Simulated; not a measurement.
# ZrZnN: the cost of one run

Program: an electronic-structure code. Level of theory: DFT PBE, scalar-relativistic, plane waves, PAW. These are calculated values, not measurements.

## Step 1: Starting point

Symmetry: P4/nmm, No. 129, tetragonal system. The conventional cell has a = 3.254 Å, b = 3.254 Å, c = 7.532 Å, α = 90.00°, β = 90.00°, γ = 90.00°. Zr (site symmetry 4mm) is surrounded by 5 N at 2.25 to 2.30 Å. Around Zn (site symmetry 4mm) lie 1 N at 2.09 Å. N (site symmetry 4mm) is surrounded by 1 Zn at 2.09 Å and 5 Zr at 2.25 to 2.30 Å.

Coordinates:

```cif
data_structure
_symmetry_space_group_name_H-M 'P 1'
_symmetry_Int_Tables_number 1
_cell_length_a 3.2540
_cell_length_b 3.2540
_cell_length_c 7.5317
_cell_angle_alpha 90.000
_cell_angle_beta 90.000
_cell_angle_gamma 90.000
_cell_volume 79.75
loop_
_atom_site_label
_atom_site_type_symbol
_atom_site_fract_x
_atom_site_fract_y
_atom_site_fract_z
_atom_site_occupancy
Zr1 Zr 0.00000 0.50000 0.35263 1
Zr2 Zr 0.50000 0.00000 0.64737 1
Zn1 Zn 0.00000 0.50000 0.92987 1
Zn2 Zn 0.50000 0.00000 0.07013 1
N1 N 0.00000 0.50000 0.65183 1
N2 N 0.50000 0.00000 0.34817 1
```

The cell was relaxed beforehand at this level, from a database cell with other species swapped in; it is a trial structure. At a tolerance of 0.05 Å it has space group P4/nmm (No. 129); it has 13.29 Å³/atom, an uncorrected energy of -0.93 eV/atom over the elements.

## Step 2: Bands, states and charges

input.yaml

```yaml
crystal:
  lattice:
    - [3.2540188627, 0.0, 0.0]
    - [0.0, 3.2540188627, 0.0]
    - [0.0, 0.0, 7.5317103493]
  atoms:
    - { symbol: Zr, position: [0.0, 0.5, 0.3526273706] }
    - { symbol: Zr, position: [0.5, 0.0, 0.6473726294] }
    - { symbol: Zn, position: [0.0, 0.5, 0.9298730183] }
    - { symbol: Zn, position: [0.5, 0.0, 0.0701269817] }
    - { symbol: "N", position: [0.0, 0.5, 0.6518291431] }
    - { symbol: "N", position: [0.5, 0.0, 0.3481708569] }
basis:
  ecutwfc: 420
kpoints:
  mp_grid: { grid: [12, 12, 6] }
  band_path:
    path:
      - [[0.0, 0.0, 0.0], [0.0, 0.5, 0.0], [0.5, 0.5, 0.0], [0.0, 0.0, 0.0], [0.0, 0.0, 0.5], [0.0, 0.5, 0.5], [0.5, 0.5, 0.5], [0.0, 0.0, 0.5]]
      - [[0.0, 0.5, 0.0], [0.0, 0.5, 0.5]]
      - [[0.5, 0.5, 0.0], [0.5, 0.5, 0.5]]
    npoints: 14
hamiltonian:
  xc: pbe
scf:
  occupations: { method: gaussian, width: 0.1 }
  n_extra_bands: 15
output:
  forces: true
  stress: true
  eigenvalues: true
  populations: true
  dos: { projected: true, de: 0.02, nscf_kmesh: { grid: [15, 15, 8] } }
  bader: true
```

Launch:

```sh
> dft run input.yaml --threads 1 --pin off --max-ram 2560MiB --backend cpu --events-out ev --progress --plain --runs-dir out
```

Q: Estimate wall time and peak memory on 1 thread of Intel Xeon Platinum 8259CL at 2.50GHz (Skylake/Cascade Lake), shared host.

About 3.1 min, with a peak of 0.71 GiB.
